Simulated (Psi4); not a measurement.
**triplet CH4FGeN: levels of theory compared**

We compute a comparison of 3 runs (U-revPBE/6-31G*, UPBE/6-31G*, USVWN5/6-31G*) of triplet CH4FGeN. 

The results are computed with Psi4 1.11.

1 further run of the same task is left out (set aside as unsound or not needed). Runs told in other sessions of the task aren't counted.

### 1 The structure to begin with

The species is CH4FGeN (8 atoms), meant as a triplet with charge 0. SMILES of the parent species: `[H]/N=[C](/F)[GeH3]`. The shape is that of a PBE0-D4/def2-TZVP optimisation. That shape belongs to the parent species and isn't relaxed for this state.

Bond lengths: N1–C2 1.246 Å, C2–F3 1.346 Å, C2–Ge4 1.978 Å, N1–H5 1.016 Å, Ge4–H6 1.532 Å, Ge4–H7 1.534 Å, Ge4–H8 1.532 Å. Angles: N1–C2–F3 117.4°, N1–C2–Ge4 131.1°, F3–C2–Ge4 111.5°, C2–N1–H5 111.2°, C2–Ge4–H6 108.9°, C2–Ge4–H7 106.6°, C2–Ge4–H8 108.9°, H6–Ge4–H7 111.0°, H6–Ge4–H8 110.4°, H7–Ge4–H8 111.0°.

### 2 The energy at U-revPBE/6-31G(d) (spherical functions) (run 1)

Contents of ch4fgen.xyz:

```xyz
8
CH4FGeN
N      1.895900     0.222300    -0.348500
C      0.908100     0.027300     0.385600
F      1.137400    -0.127100     1.702400
Ge    -1.019900    -0.103800    -0.035500
H      1.617200     0.325400    -1.319900
H     -1.766200     1.006900     0.710300
H     -1.149700     0.071600    -1.553900
H     -1.530700    -1.479600     0.403700
```

Contents of run.py:

```python
import psi4

psi4.set_memory(2200000000)
psi4.set_num_threads(1)
psi4.set_output_file('ch4fgen.out', False)

with open('ch4fgen.xyz') as f:
    atoms = ''.join(f.readlines()[2:])
geom = psi4.geometry('0 3\n' + atoms + 'symmetry c1\nno_reorient\nno_com')

options = {'basis': '6-31G*', 'reference': 'uks', 'puream': True, 'e_convergence': 1e-09, 'd_convergence': 1e-08, 'scf_type': 'pk', 'dft_radial_points': 99, 'dft_spherical_points': 590, 'maxiter': 100}
psi4.set_options(options)

energy_value, wavefunction = psi4.energy("revpbe", return_wfn=True)
print(f'revpbe energy: {energy_value:.10f} Eh')
```

On the command line:

```sh
$ python run.py
```

ch4fgen.out:

```text
[...]
  Running in c1 symmetry.
[...]
  Nuclear repulsion =  257.992179624617791
[...]
  Multiplicity = 3
[...]
  Nalpha       = 30
  Nbeta        = 28
[...]
    Number of basis functions: 82
[...]
   @UKS iter   1: -2269.47432262682105   -1.14093e+00   3.56472e-02 ADIIS/DIIS
[...]
   @UKS iter  18: -2271.38464110091945   -1.36424e-12   9.96121e-09 DIIS
[...]
   @S^2 Observed:                2.003748079E+00
[...]
    Orbital Energies [Eh]
    ---------------------
    Alpha Occupied:
       1A   -397.082992     2A    -49.205105     3A    -43.813856
       4A    -43.812690     5A    -43.812195     6A    -24.285711
       7A    -14.035857     8A     -9.983723     9A     -6.010527
      10A     -4.225100    11A     -4.221702    12A     -4.220173
      13A     -1.118668    14A     -1.109187    15A     -1.107687
      16A     -1.107046    17A     -1.104539    18A     -1.104228
      19A     -0.856827    20A     -0.575219    21A     -0.531913
      22A     -0.461041    23A     -0.414647    24A     -0.401201
      25A     -0.342064    26A     -0.319741    27A     -0.313550
      28A     -0.283227    29A     -0.278539    30A     -0.057262
    Alpha Virtual:
[...]
  @UKS Final Energy: -2271.38464110091945
   => Energetics <=
    Nuclear Repulsion Energy =            257.9921796246177905
    One-Electron Energy =               -3674.2125202461816116
    Two-Electron Energy =                1247.9015514949694534
    DFT Exchange-Correlation Energy =    -103.0658519743251986
    Empirical Dispersion Energy =           0.0000000000000000
    VV10 Nonlocal Energy =                  0.0000000000000000
    Total Energy =                      -2271.3846411009194526
  UHF NO Occupations:
  HONO-2 :   28  A 1.9991060
  HONO-1 :   29  A 1.0000000
[...]
 Multipole Moments:
 ------------------------------------------------------------------------------------
     Multipole            Electronic (a.u.)      Nuclear  (a.u.)        Total (a.u.)
 ------------------------------------------------------------------------------------
 L = 1.  Multiply by 2.5417464519 to convert [e a0] to [Debye]
 Dipole X            :         11.8154959          -12.3015502           -0.4860543
 Dipole Y            :          5.3724473           -5.3314843            0.0409630
 Dipole Z            :        -23.9031599           23.2434424           -0.6597175
 Magnitude           :                                                    0.8204596
[...]
```

The script printed:

```text
revpbe energy: -2271.3846411009 Eh
```

Run time: 22 s. Hardware: 1 thread of Intel Xeon Platinum 8488C (Sapphire Rapids), shared host; peak memory 1.1 GiB.

### 3 Energy and gradient at UPBE/6-31G(d) (spherical functions) (run 2)

Contents of job.dat:

```
memory 2200 mb

molecule molecule1 {
  0 3
  N      3.58273176     0.42008612    -0.65856955
  C      1.71606029     0.05158952     0.72867839
  F      2.14937449    -0.24018419     3.21706975
  Ge    -1.92733167    -0.19615357    -0.06708528
  H      3.05606509     0.61491688    -2.49424951
  H     -3.33763428     1.90276523     1.34227247
  H     -2.17261813     0.13530439    -2.93644543
  H     -2.89260378    -2.79603877     0.76288244
  units au
  symmetry c1
}

set {
  basis                6-31G*
  reference            uks
  puream               true
  e_convergence        1e-09
  d_convergence        1e-08
  scf_type             pk
  dft_radial_points    99
  dft_spherical_points 590
  maxiter              100
}

energy_value, wavefunction = gradient("pbe", return_wfn=True)
oeprop(wavefunction, "WIBERG_LOWDIN_INDICES", "QUADRUPOLE", "DIPOLE")
```

On the command line:

```sh
$ psi4 -i job.dat -o job.out -n 1
```

job.out:

```text
[...]
  Running in c1 symmetry.
[...]
  Nuclear repulsion =  257.992180007590889
[...]
  Multiplicity = 3
[...]
  Nalpha       = 30
  Nbeta        = 28
[...]
    Number of basis functions: 82
[...]
   @UKS iter   1: -2269.15519165247042   -1.12262e+00   3.57080e-02 DIIS/ADIIS
[...]
   @UKS iter  17: -2271.07595977493884    4.54747e-13   8.41350e-09 DIIS
[...]
   @S^2 Observed:                2.003530653E+00
[...]
  @UKS Final Energy: -2271.07595977493884
   => Energetics <=
    Nuclear Repulsion Energy =            257.9921800075908891
    One-Electron Energy =               -3674.1709700081732990
    Two-Electron Energy =                1247.8461416329175790
    DFT Exchange-Correlation Energy =    -102.7433114072741489
    Empirical Dispersion Energy =           0.0000000000000000
    VV10 Nonlocal Energy =                  0.0000000000000000
    Total Energy =                      -2271.0759597749388377
  UHF NO Occupations:
  HONO-2 :   28  A 1.9991546
  HONO-1 :   29  A 1.0000000
[...]
  -Total Gradient:
     Atom            X                  Y                   Z
    ------   -----------------  -----------------  -----------------
       1       -0.064046263688    -0.020146754372     0.103116116697
       2        0.086208130715     0.020647120396    -0.089563684835
       3        0.008415416277     0.004880015683    -0.030397921126
       4       -0.019544579774    -0.002809288370     0.007629724667
       5       -0.024663536693    -0.004466562081     0.015500007491
       6        0.007602351143    -0.006996444052    -0.007139796739
       7        0.000273204259    -0.000793657550     0.006025101086
       8        0.005766186925     0.009684284645    -0.005152767653
[...]
 Multipole Moments:
 ------------------------------------------------------------------------------------
     Multipole            Electronic (a.u.)      Nuclear  (a.u.)        Total (a.u.)
 ------------------------------------------------------------------------------------
 L = 1.  Multiply by 2.5417464519 to convert [e a0] to [Debye]
 Dipole X            :         -5.3020627            4.8042873           -0.4977754
 Dipole Y            :         -0.6213456            0.6620271            0.0406815
 Dipole Z            :          0.7756671           -1.4420851           -0.6664180
 Magnitude           :                                                    0.8327955
 L = 2.  Multiply by 1.3450342976 to convert [e a0^2] to [Debye ang]
 Quadrupole XX       :       -326.2752477          299.3222857          -26.9529620
 Quadrupole XY       :        -20.5278415           20.7644709            0.2366294
[...]
```

It took 24 s on 1 thread of Intel Xeon Platinum 8488C (Sapphire Rapids), shared host; peak memory 1.1 GiB.

### 4 Energy and gradient at USVWN5/6-31G(d) (spherical functions) (run 3)

Contents of input.dat:

```
memory 2.2 GB

molecule m {
  0 3
  N
  C 1 1.246064
  F 2 1.345504 1 117.35015
  Ge 2 1.977801 1 131.12572 3 179.97709
  H 1 1.015835 2 111.20808 3 179.99373
  H 4 1.531939 2 108.85543 1 -119.12724
  H 4 1.533999 6 110.96278 2 -117.00607
  H 4 1.531874 6 110.43461 7 -123.51613
  symmetry c1
  no_reorient
  no_com
}

set basis 6-31G*
set reference uks
set puream true
set e_convergence 1e-09
set d_convergence 1e-08
set scf_type pk
set dft_radial_points 99
set dft_spherical_points 590
set maxiter 100

e_tot, wfn = gradient('scf', dft_functional={"name": "SVWN5", "x_functionals": {"LDA_X": {}}, "c_functionals": {"LDA_C_VWN": {}}}, return_wfn=True)
oeprop(wfn, 'MULLIKEN_CHARGES', 'MAYER_INDICES', 'DIPOLE', title='SCF')
print_variables()
```

On the command line:

```sh
$ psi4 -n 1 input.dat output.dat
```

output.dat:

```text
[...]
  Running in c1 symmetry.
[...]
  Nuclear repulsion =  257.992174955886014
[...]
  Multiplicity = 3
[...]
  Nalpha       = 30
  Nbeta        = 28
[...]
    Number of basis functions: 82
[...]
   @UKS iter   1: -2265.03652802956367   -1.05344e+00   3.58946e-02 DIIS/ADIIS
[...]
   @UKS iter  16: -2266.99563990691786   -3.63798e-12   6.69918e-09 DIIS
[...]
   @S^2 Observed:                2.002675443E+00
[...]
  @UKS Final Energy: -2266.99563990691786
   => Energetics <=
    Nuclear Repulsion Energy =            257.9921749558860142
    One-Electron Energy =               -3673.9955418325298524
    Two-Electron Energy =                1247.6086105178210346
    DFT Exchange-Correlation Energy =     -98.6008835480949983
    Empirical Dispersion Energy =           0.0000000000000000
    VV10 Nonlocal Energy =                  0.0000000000000000
    Total Energy =                      -2266.9956399069178588
  UHF NO Occupations:
  HONO-2 :   28  A 1.9994497
  HONO-1 :   29  A 1.0000000
[...]
  -Total Gradient:
     Atom            X                  Y                   Z
    ------   -----------------  -----------------  -----------------
       1       -0.000050691780    -0.042343752078     0.098193581016
       2        0.000208887135     0.029559778956    -0.121165304236
       3       -0.000021316468     0.003362040968    -0.018436355607
       4        0.000116689959     0.010403764660     0.024950873408
       5        0.000021704467    -0.000476935961     0.029395939929
       6       -0.007059658330     0.000915477322    -0.007726757032
       7       -0.000037405665    -0.002674521463     0.002473016810
       8        0.006821682775     0.001233668561    -0.007683583484
[...]
 Multipole Moments:
 ------------------------------------------------------------------------------------
     Multipole            Electronic (a.u.)      Nuclear  (a.u.)        Total (a.u.)
 ------------------------------------------------------------------------------------
 L = 1.  Multiply by 2.5417464519 to convert [e a0] to [Debye]
 Dipole X            :          0.0003497           -0.0006345           -0.0002848
 Dipole Y            :          2.5999359           -1.7103004            0.8896355
 Dipole Z            :          4.7891750           -4.7617152            0.0274597
 Magnitude           :                                                    0.8900592
[...]
```

Wall time 17 s (1 thread of Intel Xeon Platinum 8488C (Sapphire Rapids), shared host); peak memory 0.54 GiB.

### 5 The series

```csv
run,level,task,energy (Eh),dipole moment (D),HOMO energy (eV),⟨S²⟩,wall time
1,U-revPBE/6-31G* (spherical functions),energy,-2271.384641,2.09,-1.56,2.004,22 s
2,UPBE/6-31G* (spherical functions),gradient,-2271.075960,2.12,-1.59,2.004,24 s
3,USVWN5/6-31G* (spherical functions),gradient,-2266.995640,2.26,-1.62,2.003,17 s
```

### 6 What came out

| quantity | value |
| --- | --- |
| run 3: total energy | -2266.99564 Eh |
| run 3: dipole moment | 2.26 D |
| run 3: HOMO energy (highest over α and β) | -1.62 eV |
| run 3: ⟨S²⟩ | 2.003 |
| run 3: largest force on an atom | 6.413 eV/Å |

**Reading.** The dipole moment (its size) runs from 2.09 D (U-revPBE/6-31G*) to 2.26 D (USVWN5/6-31G*). Totals of different functionals can't be ranked against each other. All runs together took 63 s, the longest 24 s.
